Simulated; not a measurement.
Debugging an atomisation energy of C3H7O, SMILES [CH2]COC (the Python package of the program (0.2.0)).

The script reads `c3h7o.xyz`:
```text
11

C    -1.14680    1.33220   -0.65620
C    -0.51580    0.39580    0.20840
O     0.45580   -0.24340   -0.58200
C     1.28070   -1.19300    0.19230
H    -1.13680    1.26820   -1.76270
H    -1.85490    2.13710   -0.24290
H    -0.02510    0.92000    1.06030
H    -1.19590   -0.32090    0.56880
H     1.96230   -1.64880   -0.40750
H     1.71860   -0.71990    1.05900
H     0.52310   -1.98430    0.58320
```

Script `c3h7o.py`:
```python
"""Energy to split C3H7O into its atoms."""

from collections import Counter

import dft as az


def energy(molecule, charge=0, unpaired=0):
    calc = molecule.calculation().basis(gaussian="def2-SVPD").functional("r2SCAN", dispersion="d4")
    if charge:
        calc = calc.charge(charge)
    if unpaired:
        calc = calc.spin("collinear", total=unpaired)
    report = calc.run(threads=1, backend="cpu").report()
    if report["published_state_doubts"]:
        print("  doubts:", report["published_state_doubts"])
    return report["free_energy_ev"]

mol = az.Crystal.molecule_from_extxyz("c3h7o.xyz")

# unpaired electrons of the ground-state atoms
unpaired = {"C": 2, "O": 2, "H": 1}
counts = Counter(site.symbol for site in mol.cartesian_sites)
atom_energy = {s: energy(az.Crystal.molecule().atom(s, (0, 0, 0)), 0, unpaired[s]) for s in counts}
whole = energy(mol, 0, 1)
for s, e in atom_energy.items():
    print(f"{s:2s} x{counts[s]}  {e:14.5f} eV")
print(f"C3H7O: {whole:.5f} eV")
split = sum(counts[s] * e for s, e in atom_energy.items()) - whole
print(f"atomisation energy (no zero-point term): {96.485332 * split:.1f} kJ/mol, {split / sum(counts.values()):.3f} eV an atom")
```

```console
$ python c3h7o.py
Traceback (most recent call last):
  File "c3h7o.py", line 24, in <module>
    atom_energy = {s: energy(az.Crystal.molecule().atom(s, (0, 0, 0)), 0, unpaired[s]) for s in counts}
                      ~~~~~~^^^^^^^^^^^^^^^^^^^^^^^^^^^^^^^^^^^^^^^^^^^^^^^^^^^^^^^^^^
  File "c3h7o.py", line 14, in energy
    report = calc.run(threads=1, backend="cpu").report()
TypeError: 'dict' object is not callable
```

What is wrong, and how is it mended?

The fault: report is a dict, not a method. The change:

```diff
--- before
+++ after
@@ -13,3 +13,3 @@
         calc = calc.spin("collinear", total=unpaired)
-    report = calc.run(threads=1, backend="cpu").report()
+    report = calc.run(threads=1, backend="cpu").report
     if report["published_state_doubts"]:
```

The mended script runs so:

```console
$ python c3h7o.py
C  x3     -1028.27148 eV
O  x1     -2040.04875 eV
H  x7       -13.58417 eV
C3H7O: -5262.81071 eV
atomisation energy (no zero-point term): 4135.2 kJ/mol, 3.896 eV an atom
```

What to keep in mind:
- Total energies depend on the basis set; only differences at equal settings carry meaning.
- The geometry is a force-field or estimated start, not a minimum of this method, and the basis set is short of its limit. All parts are taken at fixed geometry, without zero-point energy.
- Wall time of the script: 15 s on 1 thread of Arm Neoverse V1, with other jobs on the host, peak memory 0.29 GiB.
